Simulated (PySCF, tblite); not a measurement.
# C5H9ClGeN2: geometry, infrared bands and NMR shifts

Aim: predict the infrared bands and NMR shifts of C5H9ClGeN2 (`N#CC[C@@H]1C[CH2][Ge@]1([NH2])[Cl]`).

Programs: tblite 0.8.0 and PySCF 2.14.0, with density-fitted response routines of our own. Each step states its level of theory. These are calculated values for one molecule in the gas phase, unless marked as measured. Atoms are numbered from 0 throughout.

### 1 Starting geometry

18 atoms, charge 0, multiplicity 1; geometry from: force field or distance geometry start.

Bonds of the start (Å): N0–C1 1.17, C1–C2 1.45, C2–C3 1.53, C3–C4 1.55, C4–C5 1.54, C5–Ge6 1.94, Ge6–N7 1.87, Ge6–Cl8 2.16, Ge6–C3 1.93, C2–H9 1.11, C2–H10 1.12, C3–H11 1.12, C4–H12 1.11, C4–H13 1.10, C5–H14 1.10, C5–H15 1.12, N7–H16 1.04, N7–H17 1.04.

### 2 Optimising the geometry with GFN2-xTB

Job settings and geometry (Å):

```
{"job": {"kind": "relax", "xc": "GFN2-xTB", "basis": "xTB"}, "charge": 0, "multiplicity": 1}
N      3.900000     0.074400     0.650400
C      2.878700     0.344200     0.137200
C      1.614700     0.668400    -0.489400
C      0.431300     0.173000     0.344000
C      0.245900    -1.363700     0.324000
C     -1.135100    -1.382900    -0.354800
Ge    -1.272200     0.545100    -0.493000
N     -2.529100     1.292500     0.665700
Cl    -1.211700     1.338200    -2.500100
H      1.533600     1.774800    -0.586400
H      1.578200     0.223800    -1.511700
H      0.449700     0.559200     1.393200
H      1.001700    -1.882400    -0.295700
H      0.209000    -1.788000     1.339900
H     -1.106700    -1.851400    -1.352300
H     -1.917300    -1.803100     0.323300
H     -2.251800     2.285500     0.813200
H     -2.427800     0.798700     1.580800
```

The run is started by

```
> OMP_NUM_THREADS=1 python probes_run.py task.json out
```

The driver reads the jobs from task.json and runs them one after another.

Output:

```text
step      E/eV     max force
  0    -750.37315    3.622
  1    -750.26575   11.906
  2    -750.66162    1.094
  3    -750.70854    0.645
  4    -750.77929    0.735
  5    -750.82588    0.971
  6    -750.86552    0.586
  7    -750.88656    0.303
  8    -750.89904    0.251
  9    -750.90923    0.312
 10    -750.91886    0.241
 11    -750.92834    0.229
 12    -750.93858    0.245
 13    -750.95058    0.361
 14    -750.96482    0.403
 15    -750.97916    0.271
 16    -750.99007    0.201
 17    -750.99708    0.192
 18    -751.00210    0.226
 19    -751.00657    0.164
 20    -751.01081    0.193
 21    -751.01416    0.138
 22    -751.01624    0.129
 23    -751.01755    0.093
 24    -751.01874    0.096
 25    -751.02019    0.097
 26    -751.02195    0.113
 27    -751.02381    0.118
 28    -751.02555    0.114
 29    -751.02711    0.112
 30    -751.02850    0.088
 31    -751.02977    0.091
 32    -751.03099    0.092
 33    -751.03215    0.099
 34    -751.03318    0.087
 35    -751.03397    0.068
 36    -751.03450    0.060
 37    -751.03489    0.059
 38    -751.03529    0.056
 39    -751.03571    0.068
 40    -751.03612    0.055
 41    -751.03650    0.054
 42    -751.03688    0.053
 43    -751.03733    0.063
 44    -751.03781    0.069
 45    -751.03824    0.057
 46    -751.03857    0.044
 47    -751.03886    0.047
 48    -751.03920    0.045
 49    -751.03958    0.057
 50    -751.03994    0.055
 51    -751.04026    0.042
 52    -751.04053    0.033
 53    -751.04080    0.047
 54    -751.04112    0.053
 55    -751.04143    0.042
 56    -751.04171    0.036
 57    -751.04195    0.037
 58    -751.04220    0.037
 59    -751.04242    0.034
 60    -751.04261    0.030
 61    -751.04278    0.031
 62    -751.04294    0.030
 63    -751.04313    0.035
 64    -751.04332    0.035
 65    -751.04347    0.029
 66    -751.04358    0.027
 67    -751.04370    0.024
 68    -751.04381    0.024
 69    -751.04392    0.030
 70    -751.04402    0.026
 71    -751.04414    0.029
 72    -751.04429    0.048
 73    -751.04448    0.055
 74    -751.04469    0.043
 75    -751.04487    0.032
 76    -751.04505    0.036
 77    -751.04523    0.040
 78    -751.04543    0.041
 79    -751.04561    0.040
 80    -751.04575    0.030
 81    -751.04586    0.030
 82    -751.04599    0.039
 83    -751.04613    0.030
 84    -751.04625    0.046
 85    -751.04635    0.030
 86    -751.04645    0.042
 87    -751.04656    0.037
 88    -751.04667    0.034
 89    -751.04673    0.033
 90    -751.04677    0.021
 91    -751.04680    0.018
 92    -751.04682    0.009
```

The steps of the relaxation: (not every step is listed) (the energy doesn't fall at every step)

```csv
step,energy from step 0 (eV),largest force (eV/Å)
0,0.0000,3.6220
1,0.1074,11.9056
2,-0.2885,1.0941
3,-0.3354,0.6448
4,-0.4061,0.7352
5,-0.4527,0.9715
6,-0.4924,0.5862
7,-0.5134,0.3034
8,-0.5259,0.2514
15,-0.6060,0.2707
22,-0.6431,0.1288
29,-0.6540,0.1115
36,-0.6613,0.0604
43,-0.6642,0.0632
50,-0.6668,0.0547
57,-0.6688,0.0374
64,-0.6702,0.0355
71,-0.6710,0.0292
78,-0.6723,0.0414
85,-0.6732,0.0305
87,-0.6734,0.0366
88,-0.6735,0.0335
89,-0.6736,0.0335
90,-0.6736,0.0215
91,-0.6736,0.0179
92,-0.6737,0.0087
```

Close pairs (by a distance rule), those that changed most:

```csv
bond,before (Å),after (Å),change (Å)
C3–Ge6,1.934,2.063,+0.129
C5–Ge6,1.938,2.019,+0.081
N7–H17,1.045,1.009,-0.036
Ge6–Cl8,2.159,2.126,-0.033
Ge6–N7,1.866,1.833,-0.033
N7–H16,1.041,1.010,-0.032
N0–C1,1.174,1.144,-0.031
C5–H15,1.117,1.086,-0.031
```

The final coordinates are the input of the step that follows.

### 3 Infrared spectrum with GFN2-xTB

Job settings and geometry (Å):

```
{"job": {"kind": "ir", "xc": "GFN2-xTB", "basis": "xTB"}, "charge": 0, "multiplicity": 1}
N      3.933422    -0.308724     0.450325
C      2.973641     0.139077     0.018845
C      1.736070     0.675994    -0.484437
C      0.576556     0.223475     0.398840
C      0.297233    -1.295008     0.343897
C     -1.090555    -1.430666    -0.317137
Ge    -1.312965     0.575944    -0.351134
N     -2.714236     1.298615     0.583778
Cl    -1.399242     1.563883    -2.231188
H      1.802903     1.768264    -0.494984
H      1.591195     0.330734    -1.512369
H      0.756200     0.565847     1.419919
H      1.066256    -1.814895    -0.227080
H      0.289845    -1.716447     1.348224
H     -1.046686    -1.900416    -1.296973
H     -1.802697    -1.988724     0.284436
H     -2.859113     2.294891     0.504831
H     -2.806587     1.024474     1.550550
```

Output:

```text
mode    cm-1     km/mol
  1     -56.1      0.97
  2      48.9      6.67
  3      60.0      7.21
  4     105.8      1.95
  5     126.9      2.38
  6     134.9      2.12
  7     160.0      1.62
  8     192.9     31.85
  9     209.3      6.17
 10     321.4      5.70
 11     349.2     17.53
 12     386.9      4.97
 13     400.6     63.80
 14     466.9    116.67
 15     478.4    173.74
 16     592.2     29.43
 17     623.5     60.66
 18     640.4     56.43
 19     706.2      5.35
 20     741.4     96.13
 21     842.9      9.70
 22     860.7      2.72
 23     959.9     12.22
 24     983.5      6.26
 25    1015.9      5.31
 26    1054.4      1.52
 27    1087.8     12.67
 28    1109.1      2.49
 29    1149.1      5.12
 30    1167.0      2.65
 31    1210.1      0.19
 32    1252.3     13.90
 33    1277.6      0.27
 34    1310.4      7.90
 35    1421.4      6.42
 36    1448.3      6.82
 37    1461.4     34.49
 38    1492.1      0.52
 39    2406.9    265.13
 40    2941.9      3.93
 41    2949.0     39.97
 42    2955.5     16.75
 43    2986.3      6.74
 44    3002.7     21.06
 45    3004.1     56.80
 46    3015.1     34.35
 47    3426.9      9.54
 48    3463.6      0.70
```

The strongest bands and the atoms that carry them (share of the mass-weighted mode):

```csv
cm⁻¹,km/mol,atoms
401,63.8,"Ge6 32 %, C3 14 %, Cl8 12 %, C4 12 %"
467,116.7,"N7 19 %, H16 16 %, H17 15 %, C3 11 %"
478,173.7,"N7 24 %, C1 20 %, C3 12 %, H17 10 %"
624,60.7,"N7 36 %, H17 21 %, H16 13 %, Ge6 10 %"
640,56.4,"H14 33 %, H15 23 %, C5 17 %"
741,96.1,"H16 36 %, H17 33 %, N7 11 %"
2407,265.1,"C1 60 %, N0 39 %"
3004,56.8,"H14 67 %, H13 19 %"
```

### 4 Nuclear shieldings: PBE0/pcSseg-1

The job, as its differences from that of step 3:

```diff
@@ -1,2 +1,2 @@
-{"job": {"kind": "ir", "xc": "GFN2-xTB", "basis": "xTB"}, "charge": 0, "multiplicity": 1}
+{"job": {"kind": "nmr", "xc": "PBE0", "basis": "pcSseg-1"}, "charge": 0, "multiplicity": 1}
 N      3.933422    -0.308724     0.450325
```

With the program's defaults for keys left out, this is: GIAO PBE0/pcSseg-1 NMR shielding, non-relativistic, gas phase.

Output:

```text
coarse grid: 72120 points
cycle   1  E = -2841.4880293446  dE =  4.019e-01  |g| = 1.078e+00  |ddm| = 4.116e+00
cycle   2  E = -2841.2888573223  dE =  1.992e-01  |g| = 1.449e+00  |ddm| = 1.736e+00
cycle   3  E = -2841.6065962426  dE = -3.177e-01  |g| = 3.613e-01  |ddm| = 1.239e+00
cycle   4  E = -2841.6322883945  dE = -2.569e-02  |g| = 1.130e-01  |ddm| = 2.952e-01
cycle   5  E = -2841.6346734106  dE = -2.385e-03  |g| = 1.897e-02  |ddm| = 9.462e-02
cycle   6  E = -2841.6347533742  dE = -7.996e-05  |g| = 5.906e-03  |ddm| = 2.115e-02
cycle   7  E = -2841.6347595969  dE = -6.223e-06  |g| = 2.173e-03  |ddm| = 6.689e-03
final grid: 151160 points
cycle   8  E = -2841.6347591780  dE =  1.368e-06  |g| = 3.300e-03  |ddm| = 5.593e-03
cycle   9  E = -2841.6347550912  dE =  4.087e-06  |g| = 5.349e-03  |ddm| = 7.938e-03
cycle  10  E = -2841.6347617132  dE = -6.622e-06  |g| = 2.587e-04  |ddm| = 4.834e-03
cycle  11  E = -2841.6347617289  dE = -1.568e-08  |g| = 8.414e-05  |ddm| = 3.019e-04
cycle  12  E = -2841.6347617301  dE = -1.161e-09  |g| = 2.055e-05  |ddm| = 6.406e-05
cycle  13  E = -2841.6347617302  dE = -9.277e-11  |g| = 3.425e-06  |ddm| = 1.532e-05
converged SCF energy = -2841.6347617302

GIAO shielding tensors (ppm)
atom      isotropic    diamagn.    paramagn.     s11        s22        s33       span
  0 N      -29.759     339.926    -369.685   -201.601   -188.448    300.770    502.371
  1 C       62.427     259.544    -197.117    -57.070    -48.450    292.801    349.871
  2 C      165.993     247.009     -81.016    151.614    169.871    176.492     24.878
  3 C      120.012     253.997    -133.985     54.481    141.723    163.832    109.351
  4 C      160.723     250.748     -90.025    143.989    161.237    176.942     32.953
  5 C      142.640     253.109    -110.468     78.869    164.525    184.527    105.658
  6 Ge    1216.745    2755.654   -1538.908   1111.978   1183.867   1354.391    242.414
  7 N      228.557     319.848     -91.291    192.918    232.803    259.951     67.033
  8 Cl     934.734    1148.808    -214.074    872.973    901.127   1030.101    157.128
  9 H       29.283      27.787       1.496     23.111     29.681     35.057     11.946
 10 H       29.119      29.318      -0.199     23.722     30.973     32.661      8.939
 11 H       28.379      34.381      -6.002     25.871     26.930     32.336      6.465
 12 H       29.953      32.617      -2.664     25.326     29.232     35.301      9.975
 13 H       29.493      32.648      -3.156     24.914     27.843     35.721     10.807
 14 H       28.733      30.431      -1.699     23.981     27.241     34.976     10.996
 15 H       28.973      30.753      -1.780     23.775     27.546     35.598     11.823
 16 H       30.528      30.141       0.387     22.572     26.929     42.084     19.512
 17 H       30.791      32.192      -1.401     22.654     26.662     43.058     20.404
```

It took 54 s on 1 thread of Arm Neoverse V2, shared host; peak memory 1.1 GiB.

Shifts follow as δ = σ(reference) − σ, with reference shieldings (ppm) from runs at the same level and on the same kind of geometry: 1H TMS 31.72, 13C TMS 186.9, 15N NH3 267.7, 73Ge GeMe4 1331, 35Cl HCl 950. The references are single molecules in the gas phase, so shifts against H2O, NH3, PH3, H3PO4 or CFCl3 are not on the usual liquid scales and can be off by tens of ppm. Atoms listed in one row are averaged.

```csv
atoms,environment,σ (ppm),δ (ppm)
C1,nitrile carbon,62.4,124.5
C3,sp3 CH bonded to Ge,120.0,66.9
C5,sp3 CH2 bonded to Ge,142.6,44.3
C4,sp3 CH2 in a ring,160.7,26.2
C2,sp3 CH2 α to a nitrile,166.0,20.9
H11,hydrogen on an sp3 CH bonded to Ge,28.38,3.34
H14,hydrogen on an sp3 CH2 bonded to Ge,28.73,2.98
H15,hydrogen on an sp3 CH2 bonded to Ge,28.97,2.74
H10,hydrogen on an sp3 CH2 α to a nitrile,29.12,2.60
H9,hydrogen on an sp3 CH2 α to a nitrile,29.28,2.43
H13,hydrogen on an sp3 CH2 in a ring,29.49,2.22
H12,hydrogen on an sp3 CH2 in a ring,29.95,1.76
"H16, H17",hydrogen on a nitrogen bonded to Ge,30.66,1.06
N0,nitrile nitrogen,-29.8,297.5
N7,"nitrogen bonded to Ge, 2 H",228.6,39.2
Ge6,"germanium bonded to 2 C, Cl, N, in a 4-membered ring",1217,114
Cl8,chlorine bonded to Ge,935,15
```

The run also stored atomic charges by several schemes (e):

```csv
atoms,Mulliken,IAO,Hirshfeld,ESP fit
N0,-0.25,-0.26,-0.24,-0.54
C1,0.05,0.14,0.09,0.59
C2,-0.11,-0.29,-0.05,-0.75
C3,-0.59,-0.34,-0.10,0.15
C4,-0.13,-0.26,-0.08,-0.10
C5,-0.46,-0.52,-0.15,-0.17
Ge6,1.06,0.99,0.45,0.45
N7,-0.65,-0.79,-0.32,-0.91
Cl8,-0.34,-0.30,-0.15,-0.19
```

Mayer bond orders: N0–C1 3.06, C1–C2 1.02, C2–C3 0.97, C3–C4 0.94, C4–C5 0.98, C5–Ge6 0.95, Ge6–N7 0.99, Ge6–Cl8 0.93, Ge6–C3 0.82.

Ring of atoms C3, C4, C5, Ge6: NICS(0) -1.1, NICS(1) -0.9, NICS(1)zz 3.9 ppm (means of both faces).

### 5 Summary of results

| quantity | value |
| --- | --- |
| strongest single infrared mode (GFN2-xTB) | 2407 cm⁻¹, 265 km/mol |
| zero-point energy (GFN2-xTB) | 82.9 kcal/mol |
| 13C shifts against TMS (PBE0/pcSseg-1) | 124.5, 66.9, 44.3, 26.2, 20.9 ppm |
| 1H shifts against TMS (PBE0/pcSseg-1, means over atoms taken as alike) | 3.34, 2.98, 2.74, 2.60, 2.43, 2.22, 1.76, 1.06 ppm |
| 15N shifts against NH3 (PBE0/pcSseg-1) | 297.5, 39.2 ppm |
| 73Ge shifts against GeMe4 (PBE0/pcSseg-1) | 114 ppm |
| 35Cl shifts against HCl (PBE0/pcSseg-1) | 15 ppm |

In words: Over 92 steps the energy fell by 0.674 eV; of the close pairs, C3–Ge6 changed most, 1.934 to 2.063 Å. The lowest mode is imaginary (56i cm⁻¹), so the xTB geometry is not a minimum. The strongest single mode, at 2407 cm⁻¹, moves mainly C1 and N0. GFN2-xTB is a fitted tight-binding method: band positions and strengths are rough. Its intensities can rank the bands wrongly. C1 (nitrile carbon) lies farthest downfield among carbon, at 124.5 ppm; this is the usual window of a C≡N carbon, which has no attached hydrogen. At PBE0/pcSseg-1: The widest tensor belongs to N0: span 502 ppm, with a paramagnetic part of -370 ppm. Spin-orbit coupling is left out, which matters for shieldings and couplings at and beside the heavy atoms.
